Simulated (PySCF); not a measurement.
**Ti(OiPr)2Cl2: NMR shifts, electronic excitations and core binding energies at several levels of theory**

Aim: compute the NMR shifts, electronic excitations and core binding energies of Ti(OiPr)2Cl2 (`CC(C)[O][Ti]([Cl])([Cl])[O]C(C)C`) at several levels, and see how far they spread and what each costs.

The runs use PySCF 2.14.0, with density-fitted response routines of our own; the level of theory stands in each step. All values are computed, except where a source is named. Atoms count from 0, in the outputs and in this text.

### 1 The starting structure

25 atoms, charge 0, multiplicity 1; geometry from: GFN2-xTB. The atoms were then displaced at random by about 0.03 Å, so the start is not that level's minimum.

Bonds of the start (Å): Ti0–O1 1.72, Ti0–O12 1.52, Ti0–Cl23 2.24, Ti0–Cl24 2.15, O1–C2 1.38, C2–C3 1.59, C2–C4 1.48, C2–H5 1.16, C3–H6 1.14, C3–H7 1.09, C3–H8 0.97, C4–H9 1.08, C4–H10 1.07, C4–H11 1.13, O12–C13 1.40, C13–C14 1.51, C13–C15 1.52, C13–H16 1.11, C14–H17 1.13, C14–H18 1.09, C14–H19 1.12, C15–H20 1.15, C15–H21 1.03, C15–H22 1.15.

### 2 Optimising the geometry at PBE0-D3(BJ)/def2-SVP

Job settings and geometry (Å):

```
{"job": {"xc": "PBE0", "basis": "def2-SVP", "d3": "d3bj", "grid": 1, "maxiter": 40, "shake": 0.03, "kind": "geom"}, "charge": 0, "multiplicity": 1}
Ti    -0.895860    -0.078000    -0.666540
O     -0.724640     1.154990     0.514240
C     -0.890380     1.055190     1.878420
C     -0.261260    -0.328000     2.330730
C     -2.300490     1.276540     2.267200
H     -0.201340     1.847910     2.364000
H     -0.962110    -1.097320     1.855510
H     -0.387140    -0.426060     3.406140
H      0.671330    -0.473610     2.094190
H     -2.616550     2.274790     1.989590
H     -2.943700     0.531590     1.844070
H     -2.396010     1.239230     3.397380
O      0.177670    -1.137550    -0.855500
C      1.470260    -1.051150    -1.395070
C      2.072190     0.308840    -1.130440
C      1.390490    -1.260170    -2.901240
H      2.187100    -1.792530    -0.976760
H      1.391910     1.110690    -1.557390
H      3.076330     0.421620    -1.546850
H      2.061130     0.527550    -0.037140
H      0.912240    -2.285610    -3.127700
H      0.752880    -0.607370    -3.380260
H      2.386060    -1.214920    -3.470030
Cl    -1.341240     1.120850    -2.509090
Cl    -2.738810    -1.153760    -0.416850
```

Launch:

```bash
$ OMP_NUM_THREADS=2 python probes_run.py task.json out
```

One launch serves the whole session: the jobs run in the order shown.

What it wrote:

```text
step   0  E = -2155.93635850  max force = 0.207125
step   1  E = -2156.02269761  max force = 0.057353
step   2  E = -2156.03387780  max force = 0.025519
step   3  E = -2156.03840006  max force = 0.010598
step   4  E = -2156.04004097  max force = 0.012732
step   5  E = -2156.04134138  max force = 0.012492
step   6  E = -2156.04194865  max force = 0.008873
step   7  E = -2156.04221040  max force = 0.002918
step   8  E = -2156.04232478  max force = 0.002631
step   9  E = -2156.04246859  max force = 0.003226
step  10  E = -2156.04261314  max force = 0.002890
step  11  E = -2156.04274209  max force = 0.001915
step  12  E = -2156.04280895  max force = 0.001514
step  13  E = -2156.04281302  max force = 0.002196
step  14  E = -2156.04278737  max force = 0.002596
step  15  E = -2156.04280382  max force = 0.001818
step  16  E = -2156.04281357  max force = 0.001615
step  17  E = -2156.04281332  max force = 0.001627
step  18  E = -2156.04281390  max force = 0.001631
step  19  E = -2156.04281361  max force = 0.001637
step  20  E = -2156.04281295  max force = 0.001642
step  21  E = -2156.04281244  max force = 0.001647
step  22  E = -2156.04281216  max force = 0.001650
step  23  E = -2156.04281199  max force = 0.001651
step  24  E = -2156.04281182  max force = 0.001652
step  25  E = -2156.04281165  max force = 0.001654
step  26  E = -2156.04281147  max force = 0.001655
step  27  E = -2156.04281131  max force = 0.001657
step  28  E = -2156.04281114  max force = 0.001659
step  29  E = -2156.04281098  max force = 0.001660
step  30  E = -2156.04281082  max force = 0.001661
step  31  E = -2156.04281066  max force = 0.001663
step  32  E = -2156.04281050  max force = 0.001665
step  33  E = -2156.04281034  max force = 0.001666
step  34  E = -2156.04281019  max force = 0.001667
step  35  E = -2156.04281003  max force = 0.001669
step  36  E = -2156.04280987  max force = 0.001671
step  37  E = -2156.04280971  max force = 0.001672
step  38  E = -2156.04280957  max force = 0.001673
step  39  E = -2156.04280942  max force = 0.001674
step  40  E = -2156.04280928  max force = 0.001676
optimisation not converged
```

It took 12 min on 2 threads of Intel Xeon 6975P-C, shared host; peak memory 1.9 GiB.

Relaxation path: (not every step is listed)

```tsv
step	energy from step 0 (eV)	largest force component (eV/Å)
0	0.0000	10.6508
1	-2.3494	2.9492
2	-2.6536	1.3122
3	-2.7767	0.5450
4	-2.8213	0.6547
5	-2.8567	0.6424
6	-2.8733	0.4563
7	-2.8804	0.1500
8	-2.8835	0.1353
10	-2.8913	0.1486
12	-2.8967	0.0779
14	-2.8961	0.1335
16	-2.8968	0.0830
18	-2.8968	0.0839
20	-2.8968	0.0844
22	-2.8968	0.0848
24	-2.8967	0.0849
26	-2.8967	0.0851
28	-2.8967	0.0853
30	-2.8967	0.0854
32	-2.8967	0.0856
34	-2.8967	0.0857
35	-2.8967	0.0858
36	-2.8967	0.0859
37	-2.8967	0.0860
38	-2.8967	0.0860
39	-2.8967	0.0861
40	-2.8967	0.0862
```

Close pairs (by a distance rule), those that changed most:

```tsv
bond	before (Å)	after (Å)	change (Å)
Ti0–C13	2.660	3.058	+0.398
Ti0–C2	2.786	3.068	+0.282
Ti0–O12	1.520	1.733	+0.213
C3–H8	0.973	1.100	+0.127
C15–H21	1.031	1.101	+0.070
C2–C3	1.585	1.518	-0.068
Ti0–Cl24	2.149	2.212	+0.064
C15–H20	1.154	1.099	-0.055
```

The next job starts from the end point, and lists it.

The optimisation stopped before it met its thresholds, so this geometry is not quite a stationary point, and what follows inherits that.

```tsv
at the end point	value
point group (found at 0.08 Å tolerance)	C1
rotational constants (GHz, main isotopes)	0.737, 0.484, 0.402
dipole moment (D)	4.41
```

### 3 Nuclear shieldings: PBE0/pcSseg-2+pcSseg-1

Job settings and geometry (Å):

```
{"job": {"kind": "nmr", "xc": "PBE0", "basis": {"default": "pcSseg-1", "Ti": "pcSseg-2"}}, "charge": 0, "multiplicity": 1}
Ti    -1.321705    -0.236034    -0.822215
O     -1.096981     0.892279     0.474278
C     -0.950169     1.274107     1.822814
C     -0.222524     0.178268     2.579691
C     -2.324578     1.580625     2.389211
H     -0.338092     2.194571     1.824178
H     -0.815414    -0.749811     2.558536
H     -0.065026     0.468657     3.628819
H      0.757829    -0.025293     2.124786
H     -2.811917     2.375825     1.807115
H     -2.958187     0.681587     2.343123
H     -2.250504     1.909188     3.436455
O      0.128966    -1.132544    -1.131485
C      1.467554    -1.254889    -1.554368
C      2.244736    -0.017190    -1.145205
C      1.477075    -1.500568    -3.052121
H      1.881238    -2.137501    -1.033115
H      1.832373     0.872084    -1.647768
H      3.304288    -0.114823    -1.423841
H      2.185068     0.138584    -0.058162
H      0.894301    -2.400000    -3.297063
H      1.023784    -0.644847    -3.575711
H      2.504975    -1.638332    -3.418829
Cl    -1.750895     0.891399    -2.675401
Cl    -2.906133    -1.641604    -0.183113
```

Method: GIAO PBE0/pcSseg-1 Ti:pcSseg-2 NMR shielding, non-relativistic, gas phase.

What it wrote:

```text
coarse grid: 96136 points
cycle   1  E = -2156.2975042042  dE =  9.417e-01  |g| = 1.331e+00  |ddm| = 4.348e+00
cycle   2  E = -2146.1477870120  dE =  1.015e+01  |g| = 8.662e+00  |ddm| = 3.015e+00
cycle   3  E = -2156.4778121649  dE = -1.033e+01  |g| = 9.476e-01  |ddm| = 2.478e+00
cycle   4  E = -2156.6155107776  dE = -1.377e-01  |g| = 3.309e-01  |ddm| = 6.522e-01
cycle   5  E = -2156.6356089830  dE = -2.010e-02  |g| = 7.972e-02  |ddm| = 2.271e-01
cycle   6  E = -2156.6369052054  dE = -1.296e-03  |g| = 2.407e-02  |ddm| = 8.182e-02
cycle   7  E = -2156.6370223587  dE = -1.172e-04  |g| = 7.717e-03  |ddm| = 1.910e-02
cycle   8  E = -2156.6370351184  dE = -1.276e-05  |g| = 1.862e-03  |ddm| = 6.077e-03
cycle   9  E = -2156.6370355239  dE = -4.055e-07  |g| = 1.220e-03  |ddm| = 1.501e-03
final grid: 201624 points
cycle  10  E = -2156.6370301365  dE =  1.084e-06  |g| = 2.935e-03  |ddm| = 3.483e-03
cycle  11  E = -2156.6370208838  dE =  9.253e-06  |g| = 7.618e-03  |ddm| = 5.454e-03
cycle  12  E = -2156.6370315543  dE = -1.067e-05  |g| = 1.048e-03  |ddm| = 3.950e-03
cycle  13  E = -2156.6370317669  dE = -2.126e-07  |g| = 7.588e-05  |ddm| = 5.529e-04
cycle  14  E = -2156.6370317682  dE = -1.316e-09  |g| = 1.803e-05  |ddm| = 6.904e-05
cycle  15  E = -2156.6370317683  dE = -5.093e-11  |g| = 1.174e-05  |ddm| = 2.113e-05
converged SCF energy = -2156.6370317683

GIAO shielding tensors (ppm)
atom      isotropic    diamagn.    paramagn.     s11        s22        s33       span
  0 Ti    -316.562    1615.173   -1931.735   -547.107   -310.752    -91.826    455.282
  1 O      -88.449     405.941    -494.390   -283.628   -238.975    257.255    540.883
  2 C       98.807     239.378    -140.571     65.775     75.302    155.345     89.570
  3 C      155.844     252.694     -96.851    136.692    149.761    181.078     44.386
  4 C      158.804     247.380     -88.577    139.901    152.898    183.612     43.711
  5 H       27.160      31.068      -3.908     25.142     26.593     29.745      4.603
  6 H       29.814      32.874      -3.061     27.333     28.953     33.155      5.822
  7 H       30.134      29.985       0.149     26.079     28.160     36.162     10.083
  8 H       29.485      34.311      -4.826     25.950     27.554     34.950      9.000
  9 H       29.540      28.286       1.254     26.182     27.286     35.152      8.970
 10 H       29.534      29.456       0.078     26.739     28.556     33.306      6.567
 11 H       30.322      26.708       3.614     26.233     28.290     36.443     10.209
 12 O      -93.676     405.885    -499.561   -310.937   -224.780    254.689    565.626
 13 C       99.078     239.724    -140.646     67.347     74.854    155.032     87.685
 14 C      155.932     253.022     -97.090    137.510    149.508    180.779     43.269
 15 C      159.312     247.567     -88.255    140.871    153.548    183.518     42.647
 16 H       27.197      30.608      -3.411     25.237     26.352     30.001      4.764
 17 H       29.892      33.360      -3.468     27.390     29.143     33.144      5.754
 18 H       30.108      30.176      -0.068     26.053     28.189     36.082     10.029
 19 H       29.448      34.504      -5.056     26.048     27.266     35.028      8.980
 20 H       29.569      28.074       1.495     26.292     27.187     35.228      8.935
 21 H       29.481      29.691      -0.210     26.705     28.396     33.342      6.637
 22 H       30.332      26.704       3.628     26.225     28.348     36.423     10.199
 23 Cl     394.703    1152.081    -757.377    -60.397    256.401    988.106   1048.503
 24 Cl     394.949    1152.090    -757.141    -61.051    253.588    992.309   1053.361
```

Run time: 76 s. Hardware: 2 threads of Intel Xeon 6975P-C, shared host; peak memory 3 GiB.

The references, computed at this level on geometries of the same kind, shield at (ppm): 1H TMS 31.27, 13C TMS 184.4, 17O H2O 334.6, 49Ti TiCl4 -940, 35Cl HCl 943. Their shielding less the atom's gives the shift. The references are single molecules in the gas phase, so shifts against H2O, NH3, PH3, H3PO4 or CFCl3 are not on the usual liquid scales and can be off by tens of ppm. Atoms listed in one row are averaged.

```tsv
atoms	environment	σ (ppm)	δ (ppm)
C2, C13	carbon bonded to 2 C, O, H	98.9	85.5
C3, C4, C14, C15	carbon bonded to C, 3 H	157.5	26.9
H5, H16	hydrogen on a carbon bonded to 2 C, O	27.18	4.09
H6, H7, H8, H9, H10 and 7 more	hydrogen on a carbon bonded to C	29.80	1.46
Ti0	Ti bonded to 2 Cl, 2 O	-317	-624
O1, O12	oxygen bonded to C, Ti	-91.1	425.6
Cl23, Cl24	chlorine bonded to Ti	395	548
```

Charges from the same density, by scheme (e):

```tsv
atoms	Mulliken	IAO	Hirshfeld	ESP fit
Ti0	1.24	1.30	0.53	0.72
O1, O12	-0.59	-0.51	-0.22	-0.45
C2, C13	0.00	0.11	0.07	0.57
C3, C4, C14, C15	-0.28	-0.42	-0.12	-0.57
Cl23, Cl24	-0.38	-0.43	-0.20	-0.26
```

Mayer bond orders: Ti0–O1 1.14, Ti0–O12 1.14, Ti0–Cl23 0.99, Ti0–Cl24 0.98, O1–C2 0.81, C2–C3 1.04, C2–C4 1.04, O12–C13 0.81, C13–C14 1.04, C13–C15 1.04.

With diffuse functions Mulliken charges and Mayer bond orders lose their meaning; the other schemes are steadier.

The fields below are evaluated on a grid from the run's orbitals.

Frontier orbitals at PBE0/pcSseg-2+pcSseg-1, with the share of their density that lies nearest to each atom:

```tsv
orbital	energy (eV)	lies on
HOMO	-8.42	Cl23 23 %; O12 21 %; O1 16 %
LUMO	-2.02	Ti0 75 %; Cl23, Cl24 about 8 % each
```

ELF in a plane through or near 8 of the atoms.

Values, 10 rows by 14 columns:
```
0.00 0.00 0.00 0.00 0.00 0.00 0.00 0.00 0.00 0.00 0.00 0.00 0.00 0.00
0.00 0.00 0.00 0.00 0.00 0.00 0.00 0.00 0.00 0.00 0.00 0.00 0.00 0.00
0.00 0.00 0.00 0.09 0.79 0.05 0.29 0.00 0.01 0.01 0.00 0.00 0.00 0.00
0.00 0.00 0.00 0.61 1.00 0.71 1.00 0.00 0.14 0.04 0.03 0.00 0.00 0.00
0.00 0.00 0.90 0.08 0.41 0.33 0.28 0.01 0.10 0.61 0.09 0.96 0.52 0.00
0.00 0.01 0.86 0.65 0.33 0.07 0.17 0.62 0.43 0.47 0.29 0.96 0.69 0.00
0.00 0.00 0.05 0.96 0.83 0.05 0.13 0.53 0.77 0.05 0.66 0.27 0.01 0.00
0.00 0.00 0.00 0.03 0.00 0.55 0.80 0.17 0.01 0.00 0.02 0.01 0.00 0.00
0.00 0.00 0.00 0.00 0.01 0.48 0.72 0.28 0.01 0.00 0.00 0.00 0.00 0.00
0.00 0.00 0.00 0.00 0.00 0.01 0.07 0.00 0.00 0.00 0.00 0.00 0.00 0.00
```
The map spans 14.3 Å across and 10.9 Å up, centred on the molecule. Atoms in the plane (x, y in Å): O1 (1.3, -0.6), C2 (2.4, 0.3), C4 (3.6, -0.5), H11 (4.5, 0.1), C14 (-2.1, 1.3), H18 (-2.9, 2.0), H19 (-1.2, 1.8), H21 (-3.5, -1.1).

On the surface of density 0.002 e/bohr³ the electrostatic potential runs from -0.85 V near Cl23 to 1.00 V near H19.

### 4 Ultraviolet spectrum: wB97X-D/def2-SVPD

The job, as its differences from that of step 3:

```diff
@@ -1,2 +1,2 @@
-{"job": {"kind": "nmr", "xc": "PBE0", "basis": {"default": "pcSseg-1", "Ti": "pcSseg-2"}}, "charge": 0, "multiplicity": 1}
+{"job": {"kind": "uv", "xc": "wB97X-D", "basis": "def2-SVPD", "ip": false, "nstates": 15}, "charge": 0, "multiplicity": 1}
 Ti    -1.321705    -0.236034    -0.822215
```

Level: TDDFT wB97X-D/def2-SVPD, vertical, gas phase, core orbitals frozen in the response.

What it wrote:

```text
coarse grid: 96136 points
cycle   1  E = -2156.4867565689  dE =  1.108e+00  |g| = 1.291e+00  |ddm| = 7.765e+00
cycle   2  E = -2151.6985113568  dE =  4.788e+00  |g| = 5.878e+00  |ddm| = 9.886e+00
cycle   3  E = -2156.8099306864  dE = -5.111e+00  |g| = 6.017e-01  |ddm| = 7.559e+00
cycle   4  E = -2156.8625580093  dE = -5.263e-02  |g| = 2.199e-01  |ddm| = 1.005e+00
cycle   5  E = -2156.8734268433  dE = -1.087e-02  |g| = 4.454e-02  |ddm| = 7.467e-01
cycle   6  E = -2156.8738657166  dE = -4.389e-04  |g| = 1.358e-02  |ddm| = 1.101e-01
cycle   7  E = -2156.8739164059  dE = -5.069e-05  |g| = 3.345e-03  |ddm| = 4.688e-02
cycle   8  E = -2156.8739203273  dE = -3.921e-06  |g| = 9.945e-04  |ddm| = 1.071e-02
final grid: 201624 points
cycle   9  E = -2156.8731493741  dE = -2.812e-06  |g| = 1.925e-03  |ddm| = 2.848e-02
cycle  10  E = -2156.8731476736  dE =  1.701e-06  |g| = 3.448e-03  |ddm| = 1.115e-02
cycle  11  E = -2156.8731502211  dE = -2.548e-06  |g| = 4.703e-04  |ddm| = 1.039e-02
cycle  12  E = -2156.8731502710  dE = -4.990e-08  |g| = 1.148e-04  |ddm| = 1.136e-03
cycle  13  E = -2156.8731502756  dE = -4.568e-09  |g| = 6.818e-05  |ddm| = 3.281e-04
cycle  14  E = -2156.8731502775  dE = -1.919e-09  |g| = 1.778e-05  |ddm| = 3.286e-04
cycle  15  E = -2156.8731502777  dE = -1.610e-10  |g| = 1.220e-05  |ddm| = 5.777e-05
converged SCF energy = -2156.8731502777

Static polarisability (au): isotropic 148.452, principal 131.550 146.548 167.256

Singlet excitations
state   eV       nm        f      main configurations
  1   4.8957    253.3   0.00070   H->L 0.46, H->L+1 0.43
  2   4.9445    250.8   0.00028   H-1->L 0.92
  3   5.0260    246.7   0.00403   H-2->L 0.36, H-2->L+1 0.26, H->L 0.17
  4   5.1929    238.8   0.02602   H->L 0.29, H-2->L 0.28, H->L+1 0.26
  5   5.2571    235.8   0.01448   H-1->L+1 0.71, H->L+2 0.17
  6   5.3030    233.8   0.02544   H-2->L+1 0.56, H-2->L 0.25
  7   5.3740    230.7   0.00743   H->L+2 0.39, H-2->L+2 0.32, H-1->L+1 0.11
  8   5.4827    226.1   0.00495   H-1->L+2 0.84
  9   5.5651    222.8   0.00951   H-2->L+2 0.58, H->L+2 0.28
 10   5.7362    216.1   0.00443   H-3->L 0.62, H-3->L+1 0.12
 11   5.8477    212.0   0.00012   H-4->L+1 0.76
 12   5.8956    210.3   0.02291   H-4->L 0.55
 13   5.9123    209.7   0.00398   H-5->L 0.63, H-5->L+1 0.09
 14   5.9927    206.9   0.00530   H-3->L+1 0.47, H->L+3 0.14, H-5->L+1 0.09
 15   6.0225    205.9   0.00566   H-6->L 0.30, H-1->L+3 0.26

Triplet excitations (Tamm-Dancoff, eV): 4.7276 4.7730 4.7922 4.8319
```

Run time: 2.1 min. Hardware: 2 threads of Intel Xeon 6975P-C, shared host; peak memory 3.1 GiB.

The orbitals next to the gap, with their largest atomic shares:

```tsv
orbital	eV	atoms
HOMO−3	-11.17	Cl23 30 %, Cl24 17 %, O1 11 %
HOMO−2	-10.45	Cl23 29 %, Cl24 28 %, O12 13 %
HOMO−1	-10.36	Cl24 31 %, Cl23 24 %, O1 14 %
HOMO	-10.30	Cl23 25 %, O12 19 %, Cl24 17 %
LUMO	-0.45	Ti0 75 %, Cl24 9 %, Cl23 8 %
LUMO+1	-0.30	Ti0 75 %, O1 6 %, O12 6 %
LUMO+2	-0.01	Ti0 69 %, Cl24 8 %, Cl23 8 %
```

With each of the 15 states as a Gaussian band of 0.4 eV half-width at 1/e, the curve within the window shown has maxima at 233 nm (ε 3,600) L/(mol cm). Beyond the last state computed it falls off for lack of states. The curve at chosen wavelengths:

nm, ε (L/mol/cm) and a bar:
```
      196        631 #####
      200       1087 #########
      203       1454 ############
      207       1898 ################
      211       2248 ###################
      214       2465 ####################
      218       2748 #######################
      222       3056 #########################
      225       3288 ###########################
      229       3531 #############################
      233       3611 ##############################
      236       3528 #############################
      240       3229 ###########################
      244       2766 #######################
      248       2224 ##################
      251       1816 ###############
      255       1321 ###########
      259        915 #######
      262        674 #####
      266        433 ###
      270        268 ##
      273        183 #
      277        108 #
      281         62 
      284         40 
      288         22
```

Leading natural transition orbitals of singlet state 4: the hole lies on Cl23, Cl24 about 28 % each; O1, O12 about 16 % each; the particle on Ti0 77 %; Cl23, Cl24 about 7 % each.

Leading natural transition orbitals of singlet state 1: the hole lies on O1, O12 about 27 % each; Cl23 17 %; Cl24 11 %; the particle on Ti0 76 %; O1, O12 about 6 % each.

Further results of this job:

```tsv
property	computed
dipole moment (D)	4.65
polarisability (Å³)	22.00
HOMO–LUMO gap (eV)	9.85
−ε(HOMO) (eV)	10.30
```

(Part 1 of 2 ends here.)
